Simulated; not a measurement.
# BeI2: the cost of one run

Computed with an electronic-structure code (DFT PBE, scalar-relativistic, plane waves, PAW, unless a step's input says otherwise).

### Step 1. The starting structure

The structure is monoclinic, space group C2/m (No. 12). The conventional cell has a = 4.847 Å, b = 8.411 Å, c = 4.741 Å, α = 90.00°, β = 91.37°, γ = 90.00°. Be (site symmetry 2/m) has 12 I at 3.53 to 3.89 Å in its first shell of neighbours. I (site symmetry 2) is surrounded by 1 I at 2.24 Å.

As a file:

```
CELL_PARAMETERS angstrom
2.42368 -4.20542 0.00000
2.42368 4.20542 0.00000
-0.11320 0.00000 4.73966
ATOMIC_POSITIONS crystal
Be 0.00000 0.00000 0.00000
I 0.63322 0.36678 0.50000
I 0.36678 0.63322 0.50000
```

The cell is invented: DyGa2 type (P6/mmm) distorted into a subgroup (C2/m, No. 12). Its size is a rough estimate.

### Step 2. The guess as it stands, on a coarse mesh

File input.yaml:

```yaml
crystal:
  lattice:
    - [2.42368366, -4.20542326, 0.0]
    - [2.42368366, 4.20542326, 0.0]
    - [-0.11319735, 0.0, 4.73965895]
  atoms:
    - { symbol: Be, position: [0.0, 0.0, 0.0] }
    - { symbol: I, position: [0.63322343, 0.36677657, 0.5] }
    - { symbol: I, position: [0.36677657, 0.63322343, 0.5] }
basis:
  ecutwfc: 420
kpoints:
  mp_grid: { grid: [4, 4, 4] }
hamiltonian:
  xc: pbe
scf:
  occupations: { method: gaussian, width: 0.1 }
  lower_state_search: "off"
output:
  forces: true
  stress: true
  eigenvalues: true
```

Run with:

```sh
$ dft run input.yaml --threads 1 --pin off --max-ram 2560MiB --backend cpu --events-out ev --progress --plain --runs-dir out
```

What time and memory should one allow on 1 thread of Intel Xeon at 2.70GHz, shared host?

About 4.8 s, with a peak of 0.38 GiB.
